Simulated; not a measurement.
# Nb: a trial structure relaxed

Aim: relax Nb from this start, iodine type (Cmce, No. 64), and see where it ends.

Method: DFT PBE, scalar-relativistic, plane waves, PAW.

## 1. The starting structure

It takes space group Cmce (No. 64, orthorhombic). Conventional cell: a = 5.561 Å, b = 3.676 Å, c = 7.497 Å, α = 90.00°, β = 90.00°, γ = 90.00°. Around Nb (site symmetry m) lie 1 Nb at 2.07 Å.

Coordinates:

```
CELL_PARAMETERS angstrom
2.78063 -1.83778 0.00000
2.78063 1.83778 0.00000
0.00000 0.00000 7.49677
ATOMIC_POSITIONS crystal
Nb 0.85000 0.15000 0.11700
Nb 0.65000 0.35000 0.61700
Nb 0.15000 0.85000 0.88300
Nb 0.35000 0.65000 0.38300
```

## 2. Probe: one point at the start

File input.yaml:

```yaml
crystal:
  lattice:
    - [2.7806263518, -1.8377813035, 0.0]
    - [2.7806263518, 1.8377813035, 0.0]
    - [0.0, 0.0, 7.496767945]
  atoms:
    - { symbol: Nb, position: [0.85, 0.15, 0.117] }
    - { symbol: Nb, position: [0.65, 0.35, 0.617] }
    - { symbol: Nb, position: [0.15, 0.85, 0.883] }
    - { symbol: Nb, position: [0.35, 0.65, 0.383] }
basis:
  ecutwfc: 420
kpoints:
  mp_grid: { grid: [6, 6, 4] }
hamiltonian:
  xc: pbe
scf:
  occupations: { method: gaussian, width: 0.1 }
  lower_state_search: "off"
output:
  forces: true
  stress: true
  eigenvalues: true
```

The log of the run, shortened:

```text
Warning: RAYON_NUM_THREADS=1 ignored (pool sized by the plan → 1); use --threads N
[...]
Pseudopotentials: kind: paw
Pseudopotential: Nb, paw, valence charge 13, recommended cutoff 420 eV (normal), Nb.paw
Functional definition: PBE
[...]
Crystal: 4 atoms, lattice volume = 76.620 Å³
Basis set: ecut = 420 eV, 1499 PW (Γ), exchange–correlation on 48×48×108 points (8 copies of the dense FFT grid, shifted against one another)
Bands: 32, of which v1, the nominal top of the filled ones, is band 26 counted from 1 (25 counted from 0)
Symmetry: 8 space group operations
Space group: Cmce (ITA 64), of the structure as read, at distance tolerance 4.2e-5 Å
k-points: 39 of 144
[...]
SCF iter   1: F=—  HF=-18205.233264 eV  |F-HF|=—  |Δ(HF+E_count)|=         —  Δρ=1.30e-2  dr2=1.22e-1  ethr=1.77e-3  ⟨swp⟩=4.3  Hψ=4976  notcnv=0
[...]
SCF iter   6: F=-18205.200424 eV  HF=-18205.200424 eV  |F-HF|=3.08e-8  |Δ(HF+E_count)|=   1.49e-7  Δρ=7.55e-6  dr2=6.47e-8  ethr=1.92e-10  ⟨swp⟩=7.7  Hψ=5257  notcnv=0
[...]
SCF converged after 6 iterations
Free energy (F): -18205.200424 eV
[...]
E sigma→0 (E₀):  -18205.195608 eV
Entropy (-TS):   -0.009632 eV (-2.408 meV/atom)
Fermi energy:    16.732755 eV
[...]
--- Forces (eV/Å), atoms counted from 1 ---
  atom   1  Nb    -0.00000000     3.01898876     4.02625909
  atom   2  Nb    -0.00000000    -3.01898876     4.02625909
  atom   3  Nb     0.00000000    -3.01898876    -4.02625909
  atom   4  Nb     0.00000000     3.01898876    -4.02625909
[...]
--- Stress (GPa, compression-positive) ---
      -18.889766       0.000000      -0.000000
        0.000000      14.606398       0.000000
       -0.000000       0.000000      48.748760
  P = ⅓ Tr σ = 14.8218 GPa (148.218 kbar)
--- Band table (eV; the first three rows and the last of 39) ---
[...]
```

Run time: 4.1 s. Hardware: 1 thread of an x86-64 CPU, shared host; peak memory 0.42 GiB.

The probe gives pressure 14.8 GPa, largest force 5.03 eV/Å, gap on this mesh none (metal). Stress or forces are large, so a loose relaxation on a coarse mesh comes first.

## 3. Coarse relaxation

input.yaml, as its differences from that of step 2:

```diff
@@ -13,3 +13,3 @@
 kpoints:
-  mp_grid: { grid: [6, 6, 4] }
+  mp_grid: { grid: [6, 6, 2] }
 hamiltonian:
@@ -23 +23,6 @@
   eigenvalues: true
+relax:
+  adjacent_minimum: "off"
+  f_tol: 0.04
+  max_steps: 70
+  cell: { stress_tol: 0.4 }
```

The log of the run:

```text
Warning: RAYON_NUM_THREADS=1 ignored (pool sized by the plan → 1); use --threads N
Engine: dft, x86_64-unknown-linux-gnu
Pseudopotentials: kind: paw
Pseudopotential: Nb, paw, valence charge 13, recommended cutoff 420 eV (normal), Nb.paw
Functional definition: PBE
  parameter kappa = 0.804
  parameter beta = 0.06672455060314922
  exchange = pbe_x(kappa = kappa, mu = beta*pi^2/3)
  correlation = pbe_c(beta = beta)
Crystal: 4 atoms, lattice volume = 76.620 Å³
Basis set: ecut = 420 eV, 1499 PW (Γ), exchange–correlation on 48×48×108 points (8 copies of the dense FFT grid, shifted against one another)
Bands: 32, of which v1, the nominal top of the filled ones, is band 26 counted from 1 (25 counted from 0)
Symmetry: 8 space group operations
Space group: Cmce (ITA 64), of the structure as read, at distance tolerance 4.2e-5 Å
k-points: 26 of 72
Non-local potential: Nb, projectors of the file, l = 0: 3, l = 1: 2, l = 2: 2, l = 3: 1
PAW form: soft (Blöchl's): semilocal exchange-correlation on the pseudo side does not see the compensation charge
PAW one-centre angular grid: Nb, 590 points (default); XC on 64 Gauss nodes
Initial density: superposition of atomic densities (neutral atoms: chi_scale 0, normalization atom), corrected by the library's trained network
Initial wavefunctions: pseudopotential atomic-orbital guess
Functional: x = pbe(κ = 0.804, μ = 0.2195149727645171), c = pbe(β = 0.06672455060314922)
SCF iter   1: F=—  HF=-18205.196623 eV  |F-HF|=—  |Δ(HF+E_count)|=         —  Δρ=1.30e-2  dr2=1.28e-1  ethr=1.77e-3  ⟨swp⟩=4.3  Hψ=3349  notcnv=0
preconditioner: auto → Kerker (q_TF=auto, 2.558 Å⁻¹)  [metal: Δε(μ)=0.080 eV  Ē_g=3.993 eV  σ=0.100 eV  W_gap=0.42  n_scr=24 (ndim 8)  ℏωp=19.0 eV  f_vac=0.000  D(μ)=1.31/eV (n_scr^D=4)]
SCF iter   2: F=—  HF=-18205.171839 eV  |F-HF|=—  |Δ(HF+E_count)|=   2.48e-2  Δρ=7.55e-3  dr2=4.34e-2  ethr=2.47e-4  ⟨swp⟩=1.0  Hψ=1040  notcnv=0
SCF iter   3: F=—  HF=-18205.161275 eV  |F-HF|=—  |Δ(HF+E_count)|=   1.06e-2  Δρ=8.80e-4  dr2=3.80e-4  ethr=8.34e-5  ⟨swp⟩=2.1  Hψ=1191  notcnv=0
SCF iter   4: F=—  HF=-18205.161254 eV  |F-HF|=—  |Δ(HF+E_count)|=   2.10e-5  Δρ=1.87e-4  dr2=3.15e-5  ethr=7.31e-7  ⟨swp⟩=2.1  Hψ=1373  notcnv=0
SCF iter   5: F=—  HF=-18205.161253 eV  |F-HF|=—  |Δ(HF+E_count)|=   1.34e-6  Δρ=3.75e-5  dr2=8.81e-7  ethr=6.06e-8  ⟨swp⟩=2.1  Hψ=1207  notcnv=0
SCF iter   6: F=-18205.161253 eV  HF=-18205.161253 eV  |F-HF|=2.01e-8  |Δ(HF+E_count)|=   2.49e-8  Δρ=6.73e-6  dr2=4.74e-8  ethr=1.92e-10  ⟨swp⟩=7.7  Hψ=3408  notcnv=0
SCF 1 converged in 6 iterations: F = -18205.161253 eV  dr2 = 4.74e-8
relax step   1: F+E_penalty+E_count = -18205.16125254 eV  Δ(F+E_penalty+E_count) = +0.000e0 eV  max|allowed force component| = 3.975e0 eV/Å  Δτ_max = 0.0000 Å  P = +15.556 GPa  Ω = 76.620 Å³  (6 SCF iters, dr2 threshold 1.00e-7 eV, accepted)
Crystal: 4 atoms, lattice volume = 77.856 Å³
Basis set: ecut = 420 eV, 1533 PW (Γ), exchange–correlation on 48×48×108 points (8 copies of the dense FFT grid, shifted against one another)
Initial density: handed on by an earlier stage of this run
Initial wavefunctions: those handed on with the density
iter 1 solved again at ethr=8.73e-4 eV; its pass at ethr=3.10e-3 eV (dr2=4.54e-1 eV) is discarded
SCF iter   1: F=—  HF=-18207.452406 eV  |F-HF|=—  |Δ(HF+E_count)|=         —  Δρ=2.21e-2  dr2=4.55e-1  ethr=8.73e-4  ⟨swp⟩=1.0  Hψ=4978  notcnv=0
preconditioner: auto → Kerker (q_TF=auto, 2.551 Å⁻¹)  [metal: Δε(μ)=0.099 eV  Ē_g=3.715 eV  σ=0.100 eV  W_gap=0.49  n_scr=24 (ndim 8)  ℏωp=18.8 eV  f_vac=0.000  D(μ)=2.34/eV (n_scr^D=16)]
SCF iter   2: F=—  HF=-18207.355278 eV  |F-HF|=—  |Δ(HF+E_count)|=   9.71e-2  Δρ=1.19e-2  dr2=1.32e-1  ethr=8.73e-4  ⟨swp⟩=2.0  Hψ=976  notcnv=0
preconditioner: auto → Resta (q_TF=auto, 2.551 Å⁻¹)  ε∞=26.9  [insulator: Δε(μ)=0.149 eV  Ē_g=3.698 eV  σ=0.100 eV  W_gap=0.69  n_scr=24 (ndim 8)  ℏωp=18.8 eV  f_vac=0.000  D(μ)=2.49/eV (n_scr^D=20)  ε∞_Penn≈26.9]
SCF iter   3: F=—  HF=-18207.319818 eV  |F-HF|=—  |Δ(HF+E_count)|=   3.55e-2  Δρ=1.53e-3  dr2=1.12e-3  ethr=2.55e-4  ⟨swp⟩=2.1  Hψ=1261  notcnv=0
SCF iter   4: F=—  HF=-18207.319993 eV  |F-HF|=—  |Δ(HF+E_count)|=   1.76e-4  Δρ=2.99e-4  dr2=6.31e-5  ethr=2.15e-6  ⟨swp⟩=2.4  Hψ=1350  notcnv=0
SCF iter   5: F=—  HF=-18207.319971 eV  |F-HF|=—  |Δ(HF+E_count)|=   2.26e-5  Δρ=5.25e-5  dr2=1.83e-6  ethr=1.21e-7  ⟨swp⟩=2.0  Hψ=1094  notcnv=0
SCF iter   6: F=-18207.319971 eV  HF=-18207.319971 eV  |F-HF|=1.21e-8  |Δ(HF+E_count)|=   1.02e-7  Δρ=1.07e-5  dr2=7.51e-8  ethr=7.69e-10  ⟨swp⟩=5.4  Hψ=3264  notcnv=0
SCF 2 converged in 6 iterations: F = -18207.319971 eV  dr2 = 7.51e-8
relax step   2: F+E_penalty+E_count = -18207.31997072 eV  Δ(F+E_penalty+E_count) = -2.159e0 eV  max|allowed force component| = 1.516e0 eV/Å  Δτ_max = 0.0823 Å  P = -0.316 GPa  Ω = 77.856 Å³  energy of the carried Pulay correction = -2.481e-4 eV  (6 SCF iters, dr2 threshold 4.00e-7 eV, accepted)
Crystal: 4 atoms, lattice volume = 73.395 Å³
Basis set: ecut = 420 eV, 1429 PW (Γ), exchange–correlation on 48×48×108 points (8 copies of the dense FFT grid, shifted against one another)
iter 1 solved again at ethr=2.19e-4 eV; its pass at ethr=3.10e-3 eV (dr2=1.14e-1 eV) is discarded
SCF iter   1: F=—  HF=-18208.274382 eV  |F-HF|=—  |Δ(HF+E_count)|=         —  Δρ=1.47e-2  dr2=1.15e-1  ethr=2.19e-4  ⟨swp⟩=1.0  Hψ=4895  notcnv=0
preconditioner: auto → Kerker (q_TF=auto, 2.576 Å⁻¹)  [metal: Δε(μ)=0.092 eV  Ē_g=3.816 eV  σ=0.100 eV  W_gap=0.46  n_scr=20 (ndim 8)  ℏωp=19.4 eV  f_vac=0.000  D(μ)=2.88/eV (n_scr^D=32)]
SCF iter   2: F=—  HF=-18208.254332 eV  |F-HF|=—  |Δ(HF+E_count)|=   2.01e-2  Δρ=8.43e-3  dr2=3.84e-2  ethr=2.19e-4  ⟨swp⟩=1.0  Hψ=832  notcnv=0
SCF iter   3: F=—  HF=-18208.246363 eV  |F-HF|=—  |Δ(HF+E_count)|=   7.97e-3  Δρ=9.44e-4  dr2=3.90e-4  ethr=7.39e-5  ⟨swp⟩=2.3  Hψ=1186  notcnv=0
SCF iter   4: F=—  HF=-18208.246425 eV  |F-HF|=—  |Δ(HF+E_count)|=   6.20e-5  Δρ=1.50e-4  dr2=9.16e-6  ethr=7.50e-7  ⟨swp⟩=2.6  Hψ=1575  notcnv=0
iter 5 did not close the SCF: its close was put off for the readings that it lacked (scf_convergence_deferred on its scf_iter line)
SCF iter   5: F=-18208.246428 eV  HF=-18208.246428 eV  |F-HF|=1.41e-8  |Δ(HF+E_count)|=   2.25e-6  Δρ=1.94e-5  dr2=2.14e-7  ethr=1.76e-8  ⟨swp⟩=2.6  Hψ=1405  notcnv=0
SCF iter   6: F=-18208.246428 eV  HF=-18208.246428 eV  |F-HF|=2.06e-9  |Δ(HF+E_count)|=   6.61e-9  Δρ=4.54e-6  dr2=1.30e-8  ethr=4.12e-10  ⟨swp⟩=2.5  Hψ=2972  notcnv=0
SCF 3 converged in 6 iterations: F = -18208.246428 eV  dr2 = 1.30e-8
relax step   3: F+E_penalty+E_count = -18208.24642764 eV  Δ(F+E_penalty+E_count) = -9.265e-1 eV  max|allowed force component| = 9.073e-1 eV/Å  Δτ_max = 0.0794 Å  P = +3.667 GPa  Ω = 73.395 Å³  energy of the carried Pulay correction = +6.661e-4 eV  (6 SCF iters, dr2 threshold 4.00e-7 eV, accepted)
[... 12 lines left out ...]
relax step   4: F+E_penalty+E_count = -18208.81973951 eV  Δ(F+E_penalty+E_count) = -5.733e-1 eV  max|allowed force component| = 3.355e-1 eV/Å  Δτ_max = 0.0892 Å  P = +1.882 GPa  Ω = 72.434 Å³  energy of the carried Pulay correction = +8.702e-4 eV  (6 SCF iters, dr2 threshold 4.00e-7 eV, accepted)
[... 12 lines left out ...]
relax step   5: F+E_penalty+E_count = -18209.08741576 eV  Δ(F+E_penalty+E_count) = -2.677e-1 eV  max|allowed force component| = 7.002e-2 eV/Å  Δτ_max = 0.0771 Å  P = -0.524 GPa  Ω = 72.414 Å³  energy of the carried Pulay correction = +8.745e-4 eV  (6 SCF iters, dr2 threshold 4.00e-7 eV, accepted)
[... 12 lines left out ...]
relax step   6: F+E_penalty+E_count = -18209.11365838 eV  Δ(F+E_penalty+E_count) = -2.624e-2 eV  max|allowed force component| = 7.639e-3 eV/Å  Δτ_max = 0.0459 Å  P = -0.292 GPa  Ω = 72.087 Å³  energy of the carried Pulay correction = +9.445e-4 eV  (6 SCF iters, dr2 threshold 4.00e-7 eV, accepted)
[... 13 lines left out ...]
relax step   7: F+E_penalty+E_count = -18209.11514583 eV  Δ(F+E_penalty+E_count) = -1.487e-3 eV  max|allowed force component| = 4.832e-4 eV/Å  Δτ_max = 0.0053 Å  P = -0.085 GPa  Ω = 71.933 Å³  energy of the carried Pulay correction = +9.777e-4 eV  (6 SCF iters, dr2 threshold 4.00e-7 eV, accepted)
[... 11 lines left out ...]
relax step   8: F+E_penalty+E_count = -18209.12438980 eV  Δ(F+E_penalty+E_count) = -9.244e-3 eV  max|allowed force component| = 4.857e-4 eV/Å  Δτ_max = 0.0000 Å  P = +0.151 GPa  Ω = 71.933 Å³  stress off target by 6.30e-1 GPa  SCF on the basis re-selected at this cell (its energy is not comparable with the rows above)  (6 SCF iters)
[... 15 lines left out ...]
relax step   9: F+E_penalty+E_count = -18209.12516593 eV  Δ(F+E_penalty+E_count) = -7.761e-4 eV  max|allowed force component| = 4.036e-4 eV/Å  Δτ_max = 0.0002 Å  P = -0.059 GPa  Ω = 71.973 Å³  energy of the carried Pulay correction = -5.078e-6 eV  (6 SCF iters, dr2 threshold 4.00e-7 eV, accepted)
iter 1 solved again at ethr=9.50e-9 eV; its pass at ethr=3.10e-3 eV (dr2=4.94e-6 eV) is discarded
SCF iter   1: F=—  HF=-18209.125243 eV  |F-HF|=—  |Δ(HF+E_count)|=         —  Δρ=8.84e-6  dr2=6.94e-9  ethr=9.50e-9  ⟨swp⟩=3.5  Hψ=5359  notcnv=0
preconditioner: auto → Kerker (q_TF=auto, 2.584 Å⁻¹)  [metal: Δε(μ)=0.053 eV  Ē_g=3.844 eV  σ=0.100 eV  W_gap=0.29  n_scr=20 (ndim 8)  ℏωp=19.6 eV  f_vac=0.000  D(μ)=5.23/eV (n_scr^D=52)]
iter 2 did not close the SCF: its close was put off for the readings that it lacked (scf_convergence_deferred on its scf_iter line)
SCF iter   2: F=-18209.125180 eV  HF=-18209.125180 eV  |F-HF|=2.78e-9  |Δ(HF+E_count)|=   6.38e-5  Δρ=4.44e-6  dr2=1.68e-9  ethr=1.34e-11  ⟨swp⟩=2.0  Hψ=1501  notcnv=0
iter 3 did not close the SCF: its close was put off for the readings that it lacked (scf_convergence_deferred on its scf_iter line)
SCF iter   3: F=-18209.125180 eV  HF=-18209.125180 eV  |F-HF|=2.55e-11  |Δ(HF+E_count)|=   2.96e-9  Δρ=4.03e-7  dr2=1.75e-11  ethr=3.23e-12  ⟨swp⟩=2.2  Hψ=1419  notcnv=0
iter 4 did not close the SCF: its close was put off for the readings that it lacked (scf_convergence_deferred on its scf_iter line)
SCF iter   4: F=-18209.125180 eV  HF=-18209.125180 eV  |F-HF|=1.09e-11  |Δ(HF+E_count)|=  2.55e-11  Δρ=9.11e-8  dr2=1.37e-12  ethr=1.00e-12  ⟨swp⟩=1.0  Hψ=832  notcnv=0
iter 5 did not close the SCF: its close was put off for the readings that it lacked (scf_convergence_deferred on its scf_iter line)
SCF iter   5: F=-18209.125180 eV  HF=-18209.125180 eV  |F-HF|=3.64e-12  |Δ(HF+E_count)|=  7.28e-12  Δρ=1.24e-8  dr2=4.57e-14  ethr=1.00e-12  ⟨swp⟩=1.0  Hψ=832  notcnv=0
SCF iter   6: F=-18209.125180 eV  HF=-18209.125180 eV  |F-HF|=3.64e-12  |Δ(HF+E_count)|=  7.28e-12  Δρ=1.81e-9  dr2=9.62e-16  ethr=1.00e-12  ⟨swp⟩=1.0  Hψ=1768  notcnv=0
SCF 10 converged in 6 iterations: F = -18209.125180 eV  dr2 = 9.62e-16
relax step  10: F+E_penalty+E_count = -18209.12517969 eV  Δ(F+E_penalty+E_count) = -1.376e-5 eV  max|allowed force component| = 4.036e-4 eV/Å  Δτ_max = 0.0000 Å  P = -0.059 GPa  Ω = 71.973 Å³  stress off target by 2.65e-1 GPa  SCF on the basis re-selected at this cell (its energy is not comparable with the rows above)  (6 SCF iters)
basis re-selected at this cell: Δ(F+E_penalty+E_count) = -1.376e-5 eV, ΔP = -0.000 GPa vs the last step (what re-selecting the basis moved, of the pressure what is left beyond the Pulay correction that the steps carried, after the strain that the cell walked since its last selection, with what the two solves' SCF thresholds leave and, on support functions, any second-order correction that the steps lacked; it is no measure of the basis error at this ecutwfc). This SCF's stress stands 2.65e-1 GPa from its target on what of the cell is left free (relax.cell.stress_tol is 4.00e-1 GPa) and its largest allowed force component is 4.04e-4 eV/Å (relax.f_tol is 4.00e-2 eV/Å): within both
SCF converged after 6 iterations
Free energy (F): -18209.125180 eV
Harris-Foulkes:  -18209.125180 eV  (|F-HF|=3.64e-12)
Internal energy: -18209.099053 eV  (E = F + TS)
E sigma→0 (E₀):  -18209.112116 eV
Entropy (-TS):   -0.026127 eV (-6.532 meV/atom)
Fermi energy:    17.929276 eV
--- Per-component energies (eV) ---
  E_band       = -266.637954
  E_kinetic    = 1582.204023
  E_local      = -2786.959369  (includes V_loc(G=0)·N_el)
  E_nonlocal   = 481.260147
  E_hartree    = 870.726490
  E_xc         = -703.168330
  E_vxc        = -853.211308  (∫ρ·V_xc dr)
  E_paw        = -12294.199530  (= ΣΔE_a)
  E_vpaw       = -431.384456  (= ΣTr[D̂ρ^β])
  E_aug_tail   = 0.000030  (compensation charges beyond the density's cutoff)
  E_ewald      = -5358.962512
  E_smearing   = -0.026127  (= −TS)
  E_closure    = 0.000000  (closes the sum)
  Σ components = -18209.125180   (vs F -18209.125180, Δ=0.00e0)
--- Forces (eV/Å), atoms counted from 1 ---
  atom   1  Nb    -0.00000000     0.00024928     0.00040360
  atom   2  Nb    -0.00000000    -0.00024928     0.00040360
  atom   3  Nb     0.00000000    -0.00024928    -0.00040360
  atom   4  Nb     0.00000000     0.00024928    -0.00040360
  max |Σ_I F_I| component: 5.42e-20 eV/Å
--- Stress (GPa, compression-positive) ---
       -0.261967       0.000000       0.000000
        0.000000       0.265207       0.000000
        0.000000       0.000000      -0.180445
  P = ⅓ Tr σ = -0.0591 GPa (-0.591 kbar)
--- Band table (eV; the first three rows and the last of 26) ---
  k-point 0: bands = ["-36.4917", "-36.3249", "-36.3248", "-36.1528", "-13.2684", "-12.4792", "-12.4790", "-12.3974", "-12.0962", "-12.0961", "-11.9569", "-11.9262", "-11.9262", "-11.8963", "-11.7777", "-11.6175", "11.9038", "13.9600", "13.9600", "14.0239", "16.4978", "17.5166", "17.5708", "17.5711", "17.8076", "18.1427", "18.1433", "19.0086", "19.7521", "19.7522", "20.2639", "20.2644"]
  k-point 1: bands = ["-36.4433", "-36.4433", "-36.2037", "-36.2037", "-13.0435", "-13.0435", "-12.3108", "-12.3108", "-11.9478", "-11.9478", "-11.9050", "-11.9050", "-11.8788", "-11.8788", "-11.8729", "-11.8729", "12.5749", "12.5749", "14.2517", "14.2517", "16.7870", "16.7870", "18.0515", "18.0515", "18.2389", "18.2389", "18.5308", "18.5308", "19.1031", "19.1031", "20.2796", "20.2796"]
  k-point 2: bands = ["-36.4466", "-36.3011", "-36.3011", "-36.1521", "-13.1440", "-12.6894", "-12.6894", "-12.4858", "-12.1109", "-12.0410", "-12.0410", "-11.9934", "-11.9560", "-11.9560", "-11.8886", "-11.7108", "12.7078", "14.5518", "14.5518", "14.7527", "16.4642", "17.0632", "17.0635", "17.4065", "17.4067", "17.4191", "17.7111", "18.8640", "19.3251", "19.7472", "19.7472", "20.5569"]
  k-point 25: bands = ["-36.2768", "-36.2768", "-36.0846", "-36.0846", "-13.0079", "-13.0079", "-12.7654", "-12.7654", "-12.6395", "-12.6395", "-12.6394", "-12.6394", "-12.1556", "-12.1556", "-11.8527", "-11.8527", "14.5094", "14.5094", "14.5922", "14.5922", "14.7355", "14.7355", "16.7834", "16.7834", "17.8544", "17.8544", "20.2781", "20.2781", "21.7669", "21.7669", "21.8882", "21.8882"]
--- Relaxed structure (8 steps of the walk, 8 accepted, 2 SCFs on fresh bases) ---
  F+E_penalty+E_count = -18209.12517969 eV   max|allowed force component| = 4.036e-4 eV/Å   (the final SCF, on the basis selected at the relaxed cell)
  cell:  # Å, volume = 71.9727 Å³
    - [2.4708551988559475, -1.6310012476978895, -1.2307500086962486e-17]
    - [2.4708551988559475, 1.6310012476978895, -1.2307500086962492e-17]
    - [-3.318190237077257e-17, -1.08780493051478e-32, 8.929685188700066]
  atoms:
    - { symbol: Nb, position: [0.7500551874039662, 0.24994481259603385, 0.12499745780675117] }
    - { symbol: Nb, position: [0.7499448125960337, 0.2500551874039662, 0.6249974578067511] }
    - { symbol: Nb, position: [0.24994481259603385, 0.7500551874039662, 0.8750025421932487] }
    - { symbol: Nb, position: [0.2500551874039662, 0.7499448125960337, 0.3750025421932487] }
```

Wall time 35 s (1 thread of an x86-64 CPU, shared host); peak memory 0.43 GiB.

Step by step:

| step | energy from step 1 (eV/cell) | largest force component (eV/Å) | pressure (GPa) | volume (Å³) |
| --- | --- | --- | --- | --- |
| 1 | 0.0000 | 3.9751 | 15.56 | 76.62 |
| 2 | -2.1587 | 1.5159 | -0.32 | 77.86 |
| 3 | -3.0852 | 0.9073 | 3.67 | 73.40 |
| 4 | -3.6585 | 0.3355 | 1.88 | 72.43 |
| 5 | -3.9262 | 0.0700 | -0.52 | 72.41 |
| 6 | -3.9524 | 0.0076 | -0.29 | 72.09 |
| 7 | -3.9539 | 0.0005 | -0.08 | 71.93 |
| 8 | -3.9631 | 0.0005 | 0.15 | 71.93 |
| 9 | -3.9639 | 0.0004 | -0.06 | 71.97 |
| 10 | -3.9639 | 0.0004 | -0.06 | 71.97 |

Step 1 is the start. Steps 8, 10 each repeat the geometry before them on a plane-wave basis chosen anew, so the energy can jump there without any move.

Lengths and angles in the start's conventional setting:

|  | before | after | change |
| --- | --- | --- | --- |
| a (Å) | 5.561 | 4.942 | -11.1 % |
| b (Å) | 3.676 | 3.262 | -11.3 % |
| c (Å) | 7.497 | 8.930 | +19.1 % |
| volume (Å³/atom) | 19.15 | 17.99 | -6.1 % |
| shortest distance (Å) | 2.072 | 2.765 | +33.4 % |
| space group (0.01 Å) | Cmce | Fmmm | changed |

(Continued in part 2 of 2.)
